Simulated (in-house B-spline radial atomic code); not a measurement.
# Pm¹²⁺: binding energies from hole states

How much more does a second hole in Pm¹²⁺ cost because of the first?

Program: in-house B-spline radial atomic code version 1. Level of theory: Dirac-Hartree-Fock, average of configuration, Fermi nucleus, basis-set limit. These are calculated values, not measurements, unless marked.

## Step 1: The system

| Property | Result |
| --- | --- |
| element | promethium (Z = 61) |
| charge | +12 |
| electrons | 49 |
| configuration | [Kr] 4d10 4f1 5s2 |
| Hamiltonian | Dirac-Coulomb |
| nucleus | Fermi, rms radius 4.962 fm |

Outer shells as boxes (Hund's rule):

[Kr] 4d10 4f1 5s2
```
[Kr] core
4d [↑↓][↑↓][↑↓][↑↓][↑↓]
4f [↑ ][  ][  ][  ][  ][  ][  ]
5s [↑↓]
```

The boxes draw the filling by Hund's rule, which heavy ions in jj coupling don't follow; these runs average over all states of the configuration.

The run's settings:

```ini
Z = 61
electrons = 49.0
configuration = [Kr] 4d10 4f1 5s2
hamiltonian = dirac
method = hf
spin_polarised = False
nucleus = fermi
rms_radius = 4.961999461404065
mass_number = 145
atomic_mass = 144.912755748
speed_of_light = 137.035999084
```

From the earlier run of the reference: total energy -9982.821763 hartree. Levels, eight at most:

| orbital | occupation | energy (eV) | <r> (bohr) |
| --- | --- | --- | --- |
| 4s1/2 | 2 | -577.68 | 0.5834 |
| 4p1/2 | 2 | -505.96 | 0.5975 |
| 4p3/2 | 4 | -479.41 | 0.6218 |
| 4d3/2 | 4 | -359.78 | 0.6520 |
| 4d5/2 | 6 | -354.84 | 0.6605 |
| 5s1/2 | 2 | -225.96 | 1.216 |
| 4f5/2 | 0.428571 | -224.98 | 0.7221 |
| 4f7/2 | 0.571429 | -224.32 | 0.7259 |

Single holes known from earlier runs (ΔSCF): 1s 45609.8 eV, 2s 7697.74 eV, 3p1/2 1722.39 eV, 3d3/2 1298.86 eV, 3d5/2 1274.52 eV, 4p1/2 503.16 eV, 4p3/2 476.86 eV.

## Step 2: The 2s and 3d3/2 holes

In configurations, a minus sign after the shell means j = l − 1/2 and a plus sign j = l + 1/2; the count of electrons follows.

Changes to the settings of step 1:

```diff
@@ -1,4 +1,4 @@
 Z = 61
-electrons = 49.0
-configuration = [Kr] 4d10 4f1 5s2
+electrons = 47.0
+configuration = 1s2 2s1 2p6 3s2 3p6 3d-3 3d+6 4s2 4p6 4d10 4f1 5s2
 hamiltonian = dirac
```

The program writes no log. Results of the run, from its result record (rounded, main fields):

```text
{
  "status": "converged",
  "scf [iteration, energy, orbital gradient]": [
    [1, -9588.75411447, 2.35],
    [2, -9641.19831795, 1.06],
    [3, -9647.92421121, 0.338],
    [4, -9648.70973783, 0.111],
    [5, -9648.79884436, 0.0379],
    [6, -9648.81023696, 0.00141],
    [7, -9648.81025931, 0.00021],
    [8, -9648.81025958, 1.09e-05],
    [9, -9648.81025958, 1.82e-07]
  ],
  "energy [hartree]": {"total": -9648.81025958, "kinetic": 10411.254601, "nuclear": -23040.2680952, "coulomb": 3176.30823463, "exact_exchange": -196.104999998},
  "breit [hartree]": {"gaunt": 9.273074, "retardation": -0.985748, "frequency_dependence": -0.1281341},
  "qed [hartree]": {"self_energy": 6.466064, "uehling": -0.9988461, "wichmann_kroll": 0.0291464},
  "recoil [hartree]": 0.02374437,
  "total_with_corrections [hartree]": -9635.13095901,
  "orbitals [hartree, bohr; first row names the columns]": [
    ["name", "occ", "eps", "<r>"],
    ["1s1/2", 2.0, -1691.3052, 0.023175],
    ["2s1/2", 1.0, -294.32427, 0.09825],
    ["2p1/2", 2.0, -278.64026, 0.082006],
    ["2p3/2", 4.0, -257.8593, 0.088468],
    ["3s1/2", 2.0, -75.890176, 0.25488],
    ["3p1/2", 2.0, -69.447619, 0.24445],
    ["3p3/2", 4.0, -65.227734, 0.25613],
    ["3d3/2", 3.0, -54.438571, 0.22834],
    ["3d5/2", 6.0, -53.508016, 0.23007],
    ["4s1/2", 2.0, -24.369115, 0.56479],
    ["4p1/2", 2.0, -21.729751, 0.57439],
    ["4p3/2", 4.0, -20.673366, 0.59675],
    ["4d3/2", 4.0, -16.188739, 0.61315],
    ["4d5/2", 6.0, -16.013539, 0.62144],
    ["4f5/2", 0.42857, -10.986351, 0.64604],
    ["4f7/2", 0.57143, -10.985496, 0.64675],
    ["5s1/2", 2.0, -10.145496, 1.1448]
  ],
  "sum_r [bohr^k]": {"-1": 377.7177, "1": 18.53377, "2": 12.07421},
  "energy_minus_base [hartree]": 334.011503,
  "energy_minus_base_with_corrections [hartree]": 333.202735
}
```

Run time: 0.99 s. Hardware: 1 thread, shared host.

energy_minus_base is the energy less that of the reference run.

## Step 3: The 3d5/2 and 3d3/2 holes

Changes to the settings of step 2:

```diff
@@ -2,3 +2,3 @@
 electrons = 47.0
-configuration = 1s2 2s1 2p6 3s2 3p6 3d-3 3d+6 4s2 4p6 4d10 4f1 5s2
+configuration = 1s2 2s2 2p6 3s2 3p6 3d-3 3d+5 4s2 4p6 4d10 4f1 5s2
 hamiltonian = dirac
```

Results of the run:

```text
{
  "status": "converged",
  "scf [iteration, energy, orbital gradient]": [
    [1, -9829.2446653, 2.35],
    [2, -9878.76992661, 0.985],
    [3, -9884.70311709, 0.326],
    [4, -9885.41104769, 0.109],
    [5, -9885.49347083, 0.0357],
    [6, -9885.50363845, 0.00142],
    [7, -9885.5036608, 0.000195],
    [8, -9885.50366103, 1.17e-05],
    [9, -9885.50366103, 1.69e-07]
  ],
  "energy [hartree]": {"total": -9885.50366103, "kinetic": 10701.046526, "nuclear": -23611.5888026, "coulomb": 3230.87903908, "exact_exchange": -205.840423507},
  "breit [hartree]": {"gaunt": 9.728222, "retardation": -1.018241, "frequency_dependence": -0.1233158},
  "qed [hartree]": {"self_energy": 6.829454, "uehling": -1.053251, "wichmann_kroll": 0.03070808},
  "recoil [hartree]": 0.02475682,
  "total_with_corrections [hartree]": -9871.08532788,
  "orbitals [hartree, bohr; first row names the columns]": [
    ["name", "occ", "eps", "<r>"],
    ["1s1/2", 2.0, -1685.3467, 0.023176],
    ["2s1/2", 2.0, -290.83028, 0.098252],
    ["2p1/2", 2.0, -275.52766, 0.082437],
    ["2p3/2", 4.0, -254.90317, 0.088899],
    ["3s1/2", 2.0, -75.409085, 0.25632],
    ["3p1/2", 2.0, -68.800743, 0.24616],
    ["3p3/2", 4.0, -64.513929, 0.25802],
    ["3d3/2", 3.0, -53.765075, 0.23072],
    ["3d5/2", 5.0, -52.837599, 0.23443],
    ["4s1/2", 2.0, -24.310976, 0.56641],
    ["4p1/2", 2.0, -21.637615, 0.57686],
    ["4p3/2", 4.0, -20.580375, 0.5994],
    ["4d3/2", 4.0, -16.113832, 0.61633],
    ["4d5/2", 6.0, -15.922766, 0.62349],
    ["4f5/2", 0.42857, -11.030082, 0.64501],
    ["4f7/2", 0.57143, -11.005655, 0.6475],
    ["5s1/2", 2.0, -10.128882, 1.1467]
  ],
  "sum_r [bohr^k]": {"-1": 387.0841, "1": 18.49487, "2": 12.12756},
  "energy_minus_base [hartree]": 97.318102,
  "energy_minus_base_with_corrections [hartree]": 97.248366
}
```

It took 0.99 s on 1 thread, shared host.

## Step 4: The 3p1/2 and 3d5/2 holes

Changes to the settings of step 3:

```diff
@@ -2,3 +2,3 @@
 electrons = 47.0
-configuration = 1s2 2s2 2p6 3s2 3p6 3d-3 3d+5 4s2 4p6 4d10 4f1 5s2
+configuration = 1s2 2s2 2p6 3s2 3p-1 3p+4 3d-4 3d+5 4s2 4p6 4d10 4f1 5s2
 hamiltonian = dirac
```

Results of the run:

```text
{
  "status": "converged",
  "scf [iteration, energy, orbital gradient]": [
    [1, -9814.08004643, 2.42],
    [2, -9863.32675156, 1.02],
    [3, -9869.28038723, 0.326],
    [4, -9869.98751273, 0.109],
    [5, -9870.06956886, 0.0387],
    [6, -9870.07973588, 0.00159],
    [7, -9870.07975926, 0.000198],
    [8, -9870.07975948, 1.24e-05],
    [9, -9870.07975948, 1.76e-07]
  ],
  "energy [hartree]": {"total": -9870.07975948, "kinetic": 10675.1604386, "nuclear": -23573.3908352, "coulomb": 3233.10689853, "exact_exchange": -204.956261407},
  "breit [hartree]": {"gaunt": 9.635397, "retardation": -1.006741, "frequency_dependence": -0.1237288},
  "qed [hartree]": {"self_energy": 6.825114, "uehling": -1.052634, "wichmann_kroll": 0.03068661},
  "recoil [hartree]": 0.02475512,
  "total_with_corrections [hartree]": -9855.74691028,
  "orbitals [hartree, bohr; first row names the columns]": [
    ["name", "occ", "eps", "<r>"],
    ["1s1/2", 2.0, -1685.7484, 0.023172],
    ["2s1/2", 2.0, -290.67042, 0.098231],
    ["2p1/2", 2.0, -275.36436, 0.082554],
    ["2p3/2", 4.0, -254.77074, 0.08887],
    ["3s1/2", 2.0, -75.118813, 0.2566],
    ["3p1/2", 1.0, -69.073384, 0.24744],
    ["3p3/2", 4.0, -64.396398, 0.25824],
    ["3d3/2", 4.0, -53.421888, 0.229],
    ["3d5/2", 5.0, -52.689927, 0.23481],
    ["4s1/2", 2.0, -24.291386, 0.56674],
    ["4p1/2", 2.0, -21.585743, 0.57681],
    ["4p3/2", 4.0, -20.570436, 0.59967],
    ["4d3/2", 4.0, -16.123584, 0.61782],
    ["4d5/2", 6.0, -15.907314, 0.62407],
    ["4f5/2", 0.42857, -11.046055, 0.64415],
    ["4f7/2", 0.57143, -11.006453, 0.64778],
    ["5s1/2", 2.0, -10.124137, 1.1472]
  ],
  "sum_r [bohr^k]": {"-1": 386.4579, "1": 18.48907, "2": 12.13223},
  "energy_minus_base [hartree]": 112.742004,
  "energy_minus_base_with_corrections [hartree]": 112.586784
}
```

Wall time 1 s (1 thread, shared host).

Radial density 4πr²n(r) and radial functions P(r) = rR(r):

| r (bohr) | 4πr²n | 3p3/2 | 3d5/2 | 4f7/2 |
| --- | --- | --- | --- | --- |
| 0.00199 | 10.44 | 0.0113 | 0.0001 | 0.0000 |
| 0.00297 | 18.97 | 0.0239 | 0.0002 | 0.0000 |
| 0.00443 | 32.49 | 0.0498 | 0.0007 | 0.0000 |
| 0.00661 | 51.04 | 0.1017 | 0.0023 | 0.0000 |
| 0.00987 | 70.66 | 0.2009 | 0.0072 | 0.0000 |
| 0.0147 | 81.95 | 0.3759 | 0.0215 | 0.0001 |
| 0.0220 | 77.94 | 0.6553 | 0.0616 | 0.0006 |
| 0.0328 | 71.62 | 1.0061 | 0.1643 | 0.0024 |
| 0.0490 | 88.28 | 1.2599 | 0.4007 | 0.0097 |
| 0.0731 | 106.0 | 1.0375 | 0.8528 | 0.0349 |
| 0.109 | 84.96 | -0.0050 | 1.5058 | 0.1110 |
| 0.163 | 82.05 | -1.5128 | 2.0583 | 0.3012 |
| 0.243 | 74.64 | -2.1696 | 1.9667 | 0.6552 |
| 0.363 | 35.13 | -1.3810 | 1.1496 | 1.0922 |
| 0.542 | 43.22 | -0.3753 | 0.3504 | 1.2908 |
| 0.809 | 19.92 | -0.0365 | 0.0529 | 0.9937 |
| 1.21 | 4.057 | -0.0011 | 0.0058 | 0.4307 |
| 1.80 | 0.4016 | 0.0000 | 0.0005 | 0.0814 |
| 2.69 | 0.002860 | 0.0000 | 0.0000 | 0.0040 |
| 4.02 | 3.300e-07 | 0.0000 | 0.0000 | 0.0000 |

On the record's full grid the radial density has clear maxima near r = 0.015, 0.073, 0.20, 0.54 bohr.

## Step 5: The 4p3/2 and 4p1/2 holes

Changes to the settings of step 4:

```diff
@@ -2,3 +2,3 @@
 electrons = 47.0
-configuration = 1s2 2s2 2p6 3s2 3p-1 3p+4 3d-4 3d+5 4s2 4p6 4d10 4f1 5s2
+configuration = 1s2 2s2 2p6 3s2 3p6 3d10 4s2 4p-1 4p+3 4d10 4f1 5s2
 hamiltonian = dirac
```

Results of the run:

```text
{
  "status": "converged",
  "scf [iteration, energy, orbital gradient]": [
    [1, -9904.90974123, 2.16],
    [2, -9940.92462696, 0.617],
    [3, -9945.0527765, 0.209],
    [4, -9945.53057213, 0.0761],
    [5, -9945.58566888, 0.0256],
    [6, -9945.59251902, 0.00135],
    [7, -9945.59253928, 0.000178],
    [8, -9945.59253942, 1.22e-05],
    [9, -9945.59253942, 1.69e-07]
  ],
  "energy [hartree]": {"total": -9945.59253942, "kinetic": 10756.7771319, "nuclear": -23810.4786797, "coulomb": 3319.40912797, "exact_exchange": -211.300119531},
  "breit [hartree]": {"gaunt": 9.766107, "retardation": -1.019822, "frequency_dependence": -0.1217881},
  "qed [hartree]": {"self_energy": 6.818567, "uehling": -1.052105, "wichmann_kroll": 0.03067347},
  "recoil [hartree]": 0.0247333,
  "total_with_corrections [hartree]": -9931.14617385,
  "orbitals [hartree, bohr; first row names the columns]": [
    ["name", "occ", "eps", "<r>"],
    ["1s1/2", 2.0, -1681.8998, 0.023174],
    ["2s1/2", 2.0, -287.23506, 0.098337],
    ["2p1/2", 2.0, -271.9322, 0.082538],
    ["2p3/2", 4.0, -251.29352, 0.089008],
    ["3s1/2", 2.0, -73.303266, 0.2587],
    ["3p1/2", 2.0, -66.683377, 0.24918],
    ["3p3/2", 4.0, -62.45741, 0.26136],
    ["3d3/2", 4.0, -51.221501, 0.23269],
    ["3d5/2", 6.0, -50.320771, 0.23653],
    ["4s1/2", 2.0, -23.523707, 0.57634],
    ["4p1/2", 1.0, -21.132505, 0.58764],
    ["4p3/2", 3.0, -20.06466, 0.61092],
    ["4d3/2", 4.0, -15.53338, 0.6357],
    ["4d5/2", 6.0, -15.401411, 0.64269],
    ["4f5/2", 0.42857, -10.640635, 0.67453],
    ["4f7/2", 0.57143, -10.631702, 0.6771],
    ["5s1/2", 2.0, -10.005222, 1.1597]
  ],
  "sum_r [bohr^k]": {"-1": 390.3446, "1": 18.14267, "2": 11.95751},
  "energy_minus_base [hartree]": 37.2292236,
  "energy_minus_base_with_corrections [hartree]": 37.1875201
}
```

Run time: 1 s. Hardware: 1 thread, shared host.

## Step 6: The 1s and 1s holes

Changes to the settings of step 5:

```diff
@@ -2,3 +2,3 @@
 electrons = 47.0
-configuration = 1s2 2s2 2p6 3s2 3p6 3d10 4s2 4p-1 4p+3 4d10 4f1 5s2
+configuration = 2s2 2p6 3s2 3p6 3d10 4s2 4p6 4d10 4f1 5s2
 hamiltonian = dirac
```

Results of the run:

```text
{
  "status": "converged",
  "scf [iteration, energy, orbital gradient]": [
    [1, -6522.75818209, 2.36],
    [2, -6584.59082565, 0.892],
    [3, -6593.29943579, 0.288],
    [4, -6594.27594546, 0.103],
    [5, -6594.38063045, 0.0331],
    [6, -6594.39509866, 0.0012],
    [7, -6594.39511132, 0.000219],
    [8, -6594.39511163, 1.17e-05],
    [9, -6594.39511163, 3.54e-07]
  ],
  "energy [hartree]": {"total": -6594.39511163, "kinetic": 7005.01939122, "nuclear": -16445.8289344, "coulomb": 3020.46073889, "exact_exchange": -174.046307371},
  "breit [hartree]": {"gaunt": 3.009315, "retardation": -0.268695, "frequency_dependence": -0.006496503},
  "qed [hartree]": {"self_energy": 1.298732, "uehling": -0.1629474, "wichmann_kroll": 0.004758631},
  "recoil [hartree]": 0.01880516,
  "total_with_corrections [hartree]": -6590.50163961,
  "orbitals [hartree, bohr; first row names the columns]": [
    ["name", "occ", "eps", "<r>"],
    ["2s1/2", 2.0, -302.90647, 0.09614],
    ["2p1/2", 2.0, -292.05348, 0.079746],
    ["2p3/2", 4.0, -269.00039, 0.086266],
    ["3s1/2", 2.0, -77.480788, 0.25122],
    ["3p1/2", 2.0, -71.602448, 0.23918],
    ["3p3/2", 4.0, -66.799407, 0.25139],
    ["3d3/2", 4.0, -55.271274, 0.22263],
    ["3d5/2", 6.0, -54.202813, 0.22654],
    ["4s1/2", 2.0, -24.664905, 0.55869],
    ["4p1/2", 2.0, -22.101299, 0.56583],
    ["4p3/2", 4.0, -20.959525, 0.58924],
    ["4d3/2", 4.0, -16.305658, 0.60912],
    ["4d5/2", 6.0, -16.080808, 0.61731],
    ["4f5/2", 0.42857, -10.88021, 0.64984],
    ["4f7/2", 0.57143, -10.845096, 0.65336],
    ["5s1/2", 2.0, -10.2275, 1.1358]
  ],
  "sum_r [bohr^k]": {"-1": 269.6051, "1": 18.60267, "2": 11.92038},
  "energy_minus_base [hartree]": 3388.42665,
  "energy_minus_base_with_corrections [hartree]": 3377.83205
}
```

Wall time 0.94 s (1 thread, shared host).

## Step 7: Results

| two holes | ΔSCF (eV) | less the two single holes (eV) |
| --- | --- | --- |
| 2s and 3d3/2 | 9088.92 | 92.32 |
| 3d5/2 and 3d3/2 | 2648.16 | 74.78 |
| 3p1/2 and 3d5/2 | 3067.87 | 70.96 |
| 4p3/2 and 4p1/2 | 1013.06 | 33.04 |
| 1s and 1s | 92203.8 | 984.25 |

What this shows: Two holes cost more than the sum of each, because the second electron leaves a more charged ion. The excess runs from 33.0 eV (4p3/2 and 4p1/2) to 984.3 eV (1s and 1s); it tends to be largest where both holes are compact. Values are for the free ion, measured from the vacuum level.
